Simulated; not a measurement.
# GaAs (Imm2): scan of the energy under strain

The task is a scan of the energy under strain, for GaAs (Imm2).

Program: an electronic-structure code through its Python package. Level of theory: DFT PBEsol, plane waves, PAW. These are calculated values, not measurements.

### Step 1. The structure

Symmetry: Imm2, No. 44, orthorhombic system. The conventional cell has a = 4.956 Å, b = 5.263 Å, c = 2.970 Å, α = 90.00°, β = 90.00°, γ = 90.00°. Around Ga (site symmetry mm2) lie 4 As at 2.67 to 2.69 Å and 2 Ga at 2.97 Å. As (site symmetry mm2) has 4 Ga at 2.67 to 2.69 Å and 2 As at 2.97 Å as nearest neighbours.

No structure file is read: the coordinates are typed or built in the script.

### Step 2. Script

Input file strain.py:

```python
'''Energy of GaAs under shear strain, ions carried with the cell.'''

from dataclasses import dataclass
import warnings

import dft
import numpy as np
from tabulate import tabulate


@dataclass(frozen=True)
class Options:
    functional: str = 'PBEsol'
    ecut: int = 420
    smearing: str = 'gaussian'
    smearing_width: float = 0.02
    mesh: tuple[int, ...] = (8, 8, 8)


opts = Options()

VECTORS = np.array([
    [-2.47805, 2.631704, 1.484833],
    [2.47805, -2.631704, 1.484833],
    [2.47805, 2.631704, -1.484833],
])
SITES = [
    ('Ga', (0.602063, 0.102063, 0.5)),
    ('As', (0.952416, 0.952416, 0.0)),
]


def crystal_on(cell):
    crystal = dft.Crystal(lattice=dft.Lattice.of(cell))
    for symbol, position in SITES:
        crystal = crystal.atom(symbol, position)
    return crystal

warnings.simplefilter('ignore', dft.DeckWarning)

# clamped ions: the fractional positions stay as typed
values = np.linspace(-0.01, 0.01, 7)
energies = []
for d in values:
    strain = np.array([[0, d / 2, 0], [d / 2, 0, 0], [0, 0, 0]])
    cell = VECTORS @ (np.eye(3) + strain)
    model = (
        crystal_on(cell).calculation()
        .functional(opts.functional)
        .basis(opts.ecut)  # a bare number is in eV
        .occupations(opts.smearing, width=opts.smearing_width)
        .kpoints(*opts.mesh)  # sampling of the Brillouin zone
    )
    data = model.run().report
    energies.append(data['free_energy_ev'] / len(SITES))
    print(f'd = {d:+.4f}  F = {energies[-1]:.5f} eV/atom')
energies = np.array(energies)

print(tabulate(zip(values, 1000 * (energies - energies.min())), headers=['strain', 'dE (meV/atom)'], floatfmt='.3f'))
curvature = 2 * np.polyfit(values, energies, 3)[1]
volume = abs(np.linalg.det(VECTORS)) / len(SITES)
print(f'd2E/dd2 over the volume: {curvature / volume * 160.21766:.1f} GPa')
```

### Step 3. The calls as engine input

The package turns the script's settings into the engine's input (first run):

```yaml
crystal:
  lattice:
    - [-2.4912085200000003, 2.64409425, 1.484833]
    - [2.4912085200000003, -2.64409425, 1.484833]
    - [2.46489148, 2.61931375, -1.484833]
  atoms:
    - { symbol: Ga, position: [0.602063, 0.102063, 0.5] }
    - { symbol: As, position: [0.952416, 0.952416, 0.0] }
basis:
  ecutwfc: 420.0
kpoints:
  mp_grid:
    grid: [8, 8, 8]
hamiltonian:
  xc: pbesol
scf:
  occupations:
    method: gaussian
    width: 0.02
```

### Step 4. Running it

On the command line:

```
> python strain.py
```

The program printed:

```text
d = -0.0100  F = -4278.13984 eV/atom
d = -0.0067  F = -4278.14008 eV/atom
d = -0.0033  F = -4278.14023 eV/atom
d = +0.0000  F = -4278.14028 eV/atom
d = +0.0033  F = -4278.14023 eV/atom
d = +0.0067  F = -4278.14008 eV/atom
d = +0.0100  F = -4278.13984 eV/atom
  strain    dE (meV/atom)
--------  ---------------
  -0.010            0.433
  -0.007            0.192
  -0.003            0.048
   0.000            0.000
   0.003            0.048
   0.007            0.192
   0.010            0.433
d2E/dd2 over the volume: 71.7 GPa
```

It took 18 s on 1 thread of AMD EPYC 9R45 (Zen 5), shared host; peak memory 0.49 GiB.

### Step 5. Inputs of later runs

The engine's inputs for some of the other runs:

Run 4, against run 1:

```diff
@@ -3,3 +3,3 @@
-    - [-2.4912085200000003, 2.64409425, 1.484833]
-    - [2.4912085200000003, -2.64409425, 1.484833]
-    - [2.46489148, 2.61931375, -1.484833]
+    - [-2.47805, 2.631704, 1.484833]
+    - [2.47805, -2.631704, 1.484833]
+    - [2.47805, 2.631704, -1.484833]
```

Run 5, against run 1:

```diff
@@ -3,3 +3,3 @@
-    - [-2.4912085200000003, 2.64409425, 1.484833]
-    - [2.4912085200000003, -2.64409425, 1.484833]
-    - [2.46489148, 2.61931375, -1.484833]
+    - [-2.473663826666667, 2.6275739166666665, 1.484833]
+    - [2.473663826666667, -2.6275739166666665, 1.484833]
+    - [2.4824361733333333, 2.6358340833333336, -1.484833]
```

Run 7, against run 1:

```diff
@@ -3,3 +3,3 @@
-    - [-2.4912085200000003, 2.64409425, 1.484833]
-    - [2.4912085200000003, -2.64409425, 1.484833]
-    - [2.46489148, 2.61931375, -1.484833]
+    - [-2.46489148, 2.61931375, 1.484833]
+    - [2.46489148, -2.61931375, 1.484833]
+    - [2.4912085200000003, 2.64409425, -1.484833]
```

### Step 6. What each run gave

From the records of these 7 runs:

```
run  strain  energy from run 4 (meV/atom)  SCF cycles  CPU time (s)
  1  -0.010                          0.43           6           2.6
  2  -0.007                          0.19           6           2.5
  3  -0.003                          0.05           6           2.6
  4   0.000                          0.00           6           1.7
  5   0.003                          0.05           6           2.7
  6   0.007                          0.19           6           2.5
  7   0.010                          0.43           6           2.6
```

Energies are free energies F = E - TS of the smeared occupations. 

### Step 7. Outcome

| quantity | value |
| --- | --- |
| curvature under the strain | 71.7 GPa |
| runs compared | 7 |
| range of energy | 0.43 meV/atom |
| lowest point, strain | 0.000 |

What this shows: Against the unstrained cell the energy per atom changes by +0.43 meV at one end of the scan and +0.43 meV at the other, and its second derivative over the volume is 71.7 GPa. Reading the output:
- For a metal this k-point mesh is coarse: on a finer one energies can move by several to tens of meV an atom and pressures by half a GPa or more, differences at one mesh by less.
- The curvature belongs to this strain pattern and to the cell's stress; it equals a single elastic constant only for simple patterns.
- In a metal a curvature from energy changes of a few meV or less hangs on mesh and smearing, in size and even in sign.
- This cell is a computed structure, which may not be the phase found in nature.
- The ions keep their fractional positions (clamped ions).
